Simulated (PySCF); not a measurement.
# Solver options tried on SeO⁺

Aim: find out which solver settings change the answer for SeO⁺.

The runs use PySCF 2.14.0; method and basis as typed in the scripts.

5 further runs of the same task are left out: 5 that didn't finish.

**1. The starting structure**

SeO⁺: 2 atoms, charge 1, spin multiplicity 2.

Bond lengths: Se1–O2 1.724 Å.

**2. The base run**

input.py

```python
from pyscf import gto, scf, mp

mol = gto.M(
    atom='Se 0 0 0; O 0 0 1.724',
    basis='x2c-svpall',
    charge=1,
    spin=1,
    verbose=3,
)
mf = scf.UHF(mol)
mf = mf.sfx2c1e()
mf = mf.density_fit(auxbasis='def2-universal-jkfit')
mf.kernel()
mp.MP2(mf, frozen=10).kernel()
mf.dip_moment()
print('orbital energies (hartree):', [e[max(0, n-3):n+3].round(4) for e, n in zip(mf.mo_energy, mol.nelec)])
```

The run is started by

```bash
> OMP_NUM_THREADS=1 python input.py
```

Its log is not repeated here.

Base result: E(SCF) = -2502.053297 Eh, E(MP2) − E(SCF) = -0.47411 Eh, ⟨S²⟩ = 0.770.

The bond length is a typed value, not an optimised one. The dipole of an ion depends on the origin.

**3. Second-order solver on**

Variant 1 changes second-order solver: off → on.

Changes to input.py since step 2:

```diff
@@ -12,2 +12,3 @@
 mf = mf.density_fit(auxbasis='def2-universal-jkfit')
+mf = mf.newton()
 mf.kernel()
```

The run is started by

```bash
> OMP_NUM_THREADS=1 python input.py
```

The log of the run:

```text
converged SCF energy = -2502.11767139318  <S^2> = 1.5966075  2S+1 = 2.7177987
E(DFUMP2) = -2502.46299757804  E_corr = -0.345326184860244
E(SCS-DFUMP2) = -2502.44100951919  E_corr = -0.323338126014386
Dipole moment(X, Y, Z, Debye): -0.00000, -0.00000, -0.67487
orbital energies (hartree): [array([-0.8502, -0.8033, -0.7316, -0.1954, -0.1701,  0.0954]), array([-0.9629, -0.87  , -0.8602, -0.3001, -0.2877, -0.148 ])]
```

It took 2.3 s on 1 thread of Arm Neoverse V2, shared host.

Result: E(SCF) = -2502.117671 Eh (-1.7517 eV from the base), E(MP2) − E(SCF) = -0.34533 Eh, ⟨S²⟩ = 1.597.

⟨S²⟩ = 1.60 against 0.75 for a pure state: the determinant is spin-contaminated.

**4. DIIS space 12**

Variant 2 changes DIIS space: default → 12.

Changes to input.py since step 2:

```diff
@@ -12,2 +12,3 @@
 mf = mf.density_fit(auxbasis='def2-universal-jkfit')
+mf.diis_space = 12
 mf.kernel()
```

The run is started by

```bash
> OMP_NUM_THREADS=1 python input.py
```

The log of the run:

```text
converged SCF energy = -2502.05329650672  <S^2> = 0.76958916  2S+1 = 2.0194942
E(DFUMP2) = -2502.52740951515  E_corr = -0.474113008433225
E(SCS-DFUMP2) = -2502.49665545183  E_corr = -0.443358945106663
Dipole moment(X, Y, Z, Debye): -0.00000, -0.00000, -1.54707
orbital energies (hartree): [array([-0.8821, -0.8032, -0.7373, -0.3678, -0.1787,  0.0995]), array([-0.8537, -0.7959, -0.7451, -0.3513, -0.3027, -0.1564])]
```

Wall time 1.1 s (1 thread of Arm Neoverse V2, shared host).

Outcome: E(SCF) = -2502.053297 Eh (no change), E(MP2) − E(SCF) = -0.47411 Eh, ⟨S²⟩ = 0.770.

**5. Initial guess 1e**

Variant 3 changes initial guess: minao → 1e.

Changes to input.py since step 2:

```diff
@@ -12,2 +12,3 @@
 mf = mf.density_fit(auxbasis='def2-universal-jkfit')
+mf.init_guess = '1e'
 mf.kernel()
```

The run is started by

```bash
> OMP_NUM_THREADS=1 python input.py
```

The log of the run:

```text
converged SCF energy = -2502.05540914543  <S^2> = 0.76163671  2S+1 = 2.0116031
E(DFUMP2) = -2502.51596937311  E_corr = -0.46056022768117
E(SCS-DFUMP2) = -2502.48872602449  E_corr = -0.433316879061806
Dipole moment(X, Y, Z, Debye): -0.00000, -0.00000, -1.46772
orbital energies (hartree): [array([-0.8763, -0.7863, -0.7417, -0.358 , -0.1781,  0.0984]), array([-0.8591, -0.8179, -0.7691, -0.3397, -0.3058, -0.1566])]
```

It took 1.3 s on 1 thread of Arm Neoverse V2, shared host.

Result: E(SCF) = -2502.055409 Eh (-0.0575 eV from the base), E(MP2) − E(SCF) = -0.46056 Eh, ⟨S²⟩ = 0.762.

**6. All runs together**

| run | E(SCF) (hartree) | from base (eV) | gap, α spin (eV) | after the SCF |
| --- | --- | --- | --- | --- |
| base | -2502.053297 | 0 | 10.05 | MP2 correlation -12.901 eV, core frozen |
| second-order solver on | -2502.117671 | -1.7517 | 14.59 | MP2 correlation -9.397 eV, core frozen |
| DIIS space 12 | -2502.053297 | 0.0000 | 10.05 | MP2 correlation -12.901 eV, core frozen |
| initial guess 1e | -2502.055409 | -0.0575 | 10.44 | MP2 correlation -12.532 eV, core frozen |

Wall time on 1 thread of Arm Neoverse V2, shared host, start-up included: base 1.2 s; second-order solver on 2.3 s; DIIS space 12 1.1 s; initial guess 1e 1.3 s.

What this shows: No change of the SCF energy comes from DIIS space 12. Of the runs whose energies can be compared, “second-order solver on” moves the SCF energy most (-1.752 eV). With second-order solver on the SCF ends in another solution, 1.75 eV lower: the path to self-consistency decides the state here. With initial guess 1e the SCF ends in another solution, 0.06 eV lower: the path to self-consistency decides the state here.
